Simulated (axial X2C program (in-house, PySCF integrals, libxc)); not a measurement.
# All-electron X2C curves of BaAl

What are the state, bond length, wavenumber and bond energy of BaAl, and what does spin–orbit coupling change?

Program: an in-house X2C program for linear molecules on PySCF integrals. Level of theory: all-electron X2C, Ba dyall-cv3z, Al dyall-v3z. These are calculated values, not measurements.

## 1. The job

File task.json:

```json
{
 "zs": [
  56,
  13
 ],
 "q": 0,
 "bas": [
  "dyall-cv3z",
  "dyall-v3z"
 ],
 "levels": [
  "PBE0",
  "HF",
  "PBE"
 ],
 "cc": true,
 "r0": 3.22,
 "thr": -2.0,
 "nmax": 90,
 "npts": 10,
 "nst": 2,
 "ntry": 6
}
```

Keys: zs atomic numbers; q charge; bas basis sets; levels methods (HF also brings MP2); cc coupled cluster on or off; r0 starting distance in Å; thr threshold in hartree for freezing inner shells (an s shell follows its p shell); nmax most natural virtual spinors; npts points asked for on the curve; nst determinants followed; ntry starts of the search.

The run is started by

```console
> python so2c.py task.json out
```

Spin-free means the one-electron spin-free X2C Hamiltonian; two-component (2c) means X2C with spin–orbit coupling and atomic mean-field two-electron Coulomb and Gaunt terms. Basis: Ba dyall-cv3z contracted to [14s14p9d5f1g], Al dyall-v3z contracted to [8s8p2d1f]; Gaussian nuclei, density fitting. Masses: Ba 137.905 u, Al 26.982 u.

Notation: σ, π±, δ± give the projection m of an orbital's angular momentum (0, ±1, ±2), α and β its spin, Λ and M_S the sums; ω is the projection of a spinor's total angular momentum and Ω the sum. Logs are in hartree.

The results follow Hamiltonian by Hamiltonian and level by level.

## 2. Which state to follow

PBE0 moves the distance from 3.220 Å to 3.017 Å and compares determinants there.

Spin-free determinants:

```csv
ΔE (eV),state,open shells
0.00,"M_S = 3/2, Λ = 0","beyond closed shells: σα, π+α, π-α"
0.27,"M_S = 1/2, Λ = 0","beyond closed shells: σβ, π+α, π-α"
0.39,"M_S = 1/2, Λ = 1",beyond closed shells: π+α
0.50,"M_S = 3/2, Λ = 1","beyond closed shells: 2 × σα, π+α"
0.67,"M_S = 1/2, Λ = 2","beyond closed shells: σα, π+α, π+β"
0.67,"M_S = 1/2, Λ = 0","beyond closed shells: σα, π+β, π-α"
1.15,"M_S = 1/2, Λ = 1","beyond closed shells: π+α, π+β, π-α"
```

Two-component determinants:

```json
{"ΔE (eV)": "0.00", "state": "Ω = 3/2", "open shells": "excess of +ω over −ω: ω = 3/2"}
{"ΔE (eV)": "0.27", "state": "Ω = 1/2", "open shells": "excess of +ω over −ω: 2 × ω = -1/2, ω = 3/2"}
{"ΔE (eV)": "0.38", "state": "Ω = 1/2", "open shells": "excess of +ω over −ω: ω = 1/2"}
{"ΔE (eV)": "0.51", "state": "Ω = 5/2", "open shells": "excess of +ω over −ω: 2 × ω = 1/2, ω = 3/2"}
{"ΔE (eV)": "0.70", "state": "Ω = 1/2", "open shells": "excess of +ω over −ω: ω = 1/2"}
{"ΔE (eV)": "1.54", "state": "Ω = 9/2", "open shells": "excess of +ω over −ω: ω = 1/2, ω = 3/2, ω = 5/2"}
{"ΔE (eV)": "1.55", "state": "Ω = 5/2", "open shells": "excess of +ω over −ω: ω = 5/2"}
```

## 3. PBE0, spin-free

State followed: M_S = 3/2, Λ = 0 (beyond closed shells: σα, π+α, π-α). The scan is laid around 3.017 Å, a first estimate of the minimum, and this SCF restarts from the orbitals of the search.

The SCF at the reference distance of 3.017 Å:

```text
spin-free X2C-1e  PBE0
basis functions 194  fitting functions 1029  grid points 5086
iter        total energy     max residual
   1      -8377.174781737     3.40e-05
   2      -8377.174781795     2.16e-05
   3      -8377.174781826     7.78e-06
   4      -8377.174781826     1.12e-05
converged
one-electron -11697.29974732  Coulomb 3410.78934732  exact exchange -53.78680607  xc functional -164.56766843  nuclear repulsion 127.69009266
```

Along the bond, energies from the lowest point:

| R (Å) | E (eV) | μ (D) | HOMO (eV) | LUMO (eV) | iterations |
| --- | --- | --- | --- | --- | --- |
| 2.625 | 0.4470 | -4.23 | -3.43 | -1.61 | 36 |
| 2.745 | 0.1884 | -4.83 | -3.51 | -1.62 | 31 |
| 2.836 | 0.0752 | -5.20 | -3.56 | -1.64 | 28 |
| 2.926 | 0.0160 | -5.52 | -3.62 | -1.67 | 23 |
| 3.017 | 0.0000 | -5.77 | -3.62 | -1.70 | 4 |
| 3.123 | 0.0234 | -6.03 | -3.53 | -1.73 | 23 |
| 3.228 | 0.0807 | -6.22 | -3.46 | -1.76 | 21 |
| 3.364 | 0.1887 | -6.42 | -3.38 | -1.82 | 19 |
| 3.530 | 0.3524 | -6.58 | -3.30 | -1.89 | 20 |
| 3.771 | 0.6159 | -6.72 | -3.21 | -1.98 | 21 |

Dipoles are positive if Al is the positive end.

Outer orbitals at the reference distance:

```
symmetry  occupied  ε (eV)              atomic character
      σβ       yes  -35.26                      98% Ba s
      σα       yes  -19.76                      96% Ba p
     π-α       yes  -19.75                      99% Ba p
     π+α       yes  -19.75                      99% Ba p
     π+β       yes  -19.46                     100% Ba p
     π-β       yes  -19.46                     100% Ba p
      σβ       yes  -19.23                      96% Ba p
      σα       yes   -8.31  69% Al s, 10% Ba s, 10% Ba p
      σβ       yes   -6.80   70% Al s, 10% Ba d, 9% Ba p
      σα       yes   -3.67  42% Ba s, 40% Al p, 10% Ba p
     π-α       yes   -3.62   53% Al p, 38% Ba d, 5% Ba p
     π+α       yes   -3.62   53% Al p, 38% Ba d, 5% Ba p
      σα        no   -1.70  36% Ba s, 27% Ba d, 25% Al p
      σβ        no   -1.64  63% Ba s, 22% Al p, 12% Ba p
     π+β        no   -1.01   51% Al p, 42% Ba d, 5% Ba p
     π-β        no   -1.01   51% Al p, 42% Ba d, 5% Ba p
```

PBE0 fields in the half plane through the axis: z from -2.4 to 5.4 Å across, distance from the axis 0.15 to 2.25 Å upwards; Ba lies at z = 0 and Al at z = 3.017 Å; the ELF is damped to zero where the density is low.

log10 density (e/bohr³). Ten even steps from ' ' (-3.89 ) to '@' (1.83 ):
```
    ....................::::::::::::::::........      
................::::::::::::::::::::::::::::......    
......::::::::::::::::::::::------------::::::......  
....::::::------==--------------------------::::....  
..::::::--======++======------------==--------::::....
::::::--====++++++++++====----============------::....
::::::--==++++**##**++++==--======++**++====----::::..
::::----==++**%%@@%%**++========++##%%##++==----::::..
```

ELF. Ten even steps from ' ' (0.01 ) to '@' (0.91 ):
```
::--====::..        ..==**%%%%%%####****++==--::      
==****==::..        ..--**%%%%%%%%%%%%%%####++==::    
**##**==::........  ..::++##%%@@@@@@@@@@@@%%##**==::  
####++------++**++==--::--**%%@@@@@@@@@@@@@@@@%%**==..
##**==--==**%%%%%%%%##==--==##@@@@##**##@@@@@@@@%%**--
##++----++%%%%**==**%%**----**%%==      --@@@@@@%%##==
##++----**%%====##====##--::++==  --##==  ++@@@@@@##++
**==----####::%%%%%%::##==..==::..@@==@@::::@@@@@@%%++
```

Re = 3.011 Å, ωe = 224.4 cm⁻¹, ωexe = 0.685 cm⁻¹, Be = 0.0824 cm⁻¹, De = 0.997 eV, μ = -5.76 D.

## 4. HF, spin-free

The SCF at the reference distance of 3.017 Å:

```text
spin-free X2C-1e  HF
basis functions 194  fitting functions 1029  grid points 5086
iter        total energy     max residual
   1      -8373.967531596     4.14e-01
   2      -8373.991626393     7.12e-03
   3      -8373.993772838     2.82e-02
   4      -8373.995517454     2.04e-02
   5      -8373.997203531     3.63e-03
   6      -8373.998243537     1.03e-02
   7      -8373.999273166     1.24e-02
   8      -8373.999470178     3.96e-03
   9      -8373.999570561     3.22e-03
  10      -8373.999605330     2.48e-03
  11      -8373.999677779     9.17e-04
  12      -8373.999744081     2.04e-03
  13      -8373.999781414     1.95e-03
  14      -8373.999791732     5.08e-04
  15      -8373.999793020     1.08e-04
  16      -8373.999793342     1.37e-04
  17      -8373.999793531     9.25e-05
  18      -8373.999793622     2.35e-05
  19      -8373.999793649     2.10e-05
  20      -8373.999793655     1.22e-05
  21      -8373.999793655     2.40e-06
converged
one-electron -11693.04582376  Coulomb 3406.53550302  exact exchange -215.17956557  xc functional 0.00000000  nuclear repulsion 127.69009266
```

Re = 3.153 Å, ωe = 192.5 cm⁻¹, ωexe = 0.56 cm⁻¹, Be = 0.07514 cm⁻¹, De = 0.351 eV, μ = -2.98 D.

## 5. PBE, spin-free

The SCF at the reference distance of 3.017 Å:

```text
spin-free X2C-1e  PBE
basis functions 194  fitting functions 1029  grid points 5086
iter        total energy     max residual
   1      -8377.087818052     1.43e-01
   2      -8377.090504111     4.05e-03
   3      -8377.090761966     1.05e-02
   4      -8377.090806780     8.02e-04
   5      -8377.090815555     1.93e-03
   6      -8377.090817822     4.96e-04
   7      -8377.090818418     4.85e-04
   8      -8377.090818633     4.92e-05
   9      -8377.090818645     4.00e-05
  10      -8377.090818646     2.10e-06
converged
one-electron -11697.66830001  Coulomb 3411.14293397  exact exchange 0.00000000  xc functional -218.25554526  nuclear repulsion 127.69009266
```

Re = 3.032 Å, ωe = 214.8 cm⁻¹, ωexe = 0.716 cm⁻¹, Be = 0.08128 cm⁻¹, De = 1.12 eV, μ = -5.32 D.

## 6. MP2 and beyond, spin-free

Correlated methods: 13 electrons correlated (frozen shells, counted by type: Ba 4 s, 3 p, 2 d; Al 2 s, 1 p), 267 virtual spinors in MP2, 90 natural virtuals in coupled cluster.

Output of the correlated part at 3.017 Å:

```text
correlated 13  virtual 267  natural virtual 90  E(MP2) -0.244816041  MP2 remainder -0.012190294
iter   CCSD correlation   residual
   1     -0.252450594   1.44e-01
   2     -0.261823636   6.46e-02
   3     -0.263191258   3.34e-02
   4     -0.263955532   2.13e-02
   5     -0.264369457   1.14e-02
   6     -0.264519327   6.26e-03
   7     -0.264556046   3.38e-03
   8     -0.264567591   1.67e-03
   9     -0.264564561   8.07e-04
  10     -0.264571910   3.69e-04
  11     -0.264572383   1.80e-04
  12     -0.264572792   8.64e-05
  13     -0.264573012   4.35e-05
  14     -0.264573431   2.19e-05
  15     -0.264573863   1.22e-05
  16     -0.264574055   6.47e-06
  17     -0.264574175   3.51e-06
  18     -0.264574184   1.60e-06
(T) -0.011464563  T1 0.0673  D1 0.2051  max T2 0.101
```

T1 in the output is the amplitude norm over the root of the electron number; divide by √2 for the Lee–Taylor value.

MP2: Re = 3.055 Å, ωe = 218.1 cm⁻¹, Be = 0.08003 cm⁻¹, De = 0.296 eV.

CCSD: Re = 3.067 Å, ωe = 213.4 cm⁻¹, ωexe = 0.636 cm⁻¹, Be = 0.0794 cm⁻¹, De = 0.353 eV. T1 at Re = 0.047 (Lee–Taylor, the printed value over √2).

CCSD(T): Re = 3.059 Å, ωe = 216.3 cm⁻¹, ωexe = 0.646 cm⁻¹, Be = 0.07983 cm⁻¹, De = 0.397 eV. T1 at Re = 0.047 (Lee–Taylor, the printed value over √2).

## 7. A higher determinant, spin-free

State: M_S = 1/2, Λ = 0 (beyond closed shells: σβ, π+α, π-α).

Output at the reference distance:

```text
spin-free X2C-1e  PBE0
basis functions 194  fitting functions 1029  grid points 5086
iter        total energy     max residual
   1      -8377.165001113     5.92e-05
   2      -8377.165001195     4.84e-05
   3      -8377.165001300     4.08e-05
   4      -8377.165001329     2.39e-05
   5      -8377.165001338     1.31e-05
converged
one-electron -11696.55274940  Coulomb 3410.02995420  exact exchange -53.78235920  xc functional -164.54993960  nuclear repulsion 127.69009266
```

| R (Å) | E above the lowest PBE0 point (eV) |
| --- | --- |
| 2.625 | 0.665 |
| 2.745 | 0.425 |
| 2.836 | 0.323 |
| 2.926 | 0.274 |
| 3.017 | 0.266 |
| 3.123 | 0.297 |
| 3.228 | 0.358 |
| 3.364 | 0.468 |
| 3.530 | 0.628 |

Re = 2.991 Å, ωe = 224.3 cm⁻¹, ωexe = 0.777 cm⁻¹, Be = 0.0835 cm⁻¹, μ = -4.05 D. ⟨S²⟩ = 1.78 against 0.75 for a pure state, so this determinant mixes spins. Te = 0.26 eV.

## 8. The spin-free curves together

Energy (eV) of the followed determinant, spin-free, from each level's lowest point:

| R (Å) | PBE0 | HF | MP2 | CCSD | CCSD(T) | PBE |
| --- | --- | --- | --- | --- | --- | --- |
| 2.625 | 0.447 | 0.684 | 0.525 | n/a | n/a | 0.469 |
| 2.745 | 0.188 | 0.364 | 0.244 | 0.256 | 0.249 | 0.206 |
| 2.836 | 0.075 | 0.203 | 0.112 | 0.119 | 0.114 | 0.088 |
| 2.926 | 0.016 | 0.095 | 0.034 | 0.038 | 0.035 | 0.023 |
| 3.017 | 0.000 | 0.031 | 0.000 | 0.000 | 0.000 | 0.000 |
| 3.123 | 0.023 | 0.000 | 0.005 | 0.000 | 0.004 | 0.014 |
| 3.228 | 0.081 | 0.007 | 0.048 | 0.037 | 0.044 | 0.061 |
| 3.364 | 0.189 | 0.056 | 0.140 | 0.123 | 0.134 | 0.155 |
| 3.530 | 0.352 | 0.158 | 0.290 | n/a | n/a | 0.300 |
| 3.771 | 0.616 | 0.353 | 0.542 | n/a | n/a | 0.536 |

(Part 1 of 2 ends here.)

Timing: 13 timed runs behind this (inputs of 2 atoms) needed 4.8 to 57 s of wall time each (median 12 s), on one thread of Arm Neoverse V2. The hosts were shared with other jobs, which can slow a run.
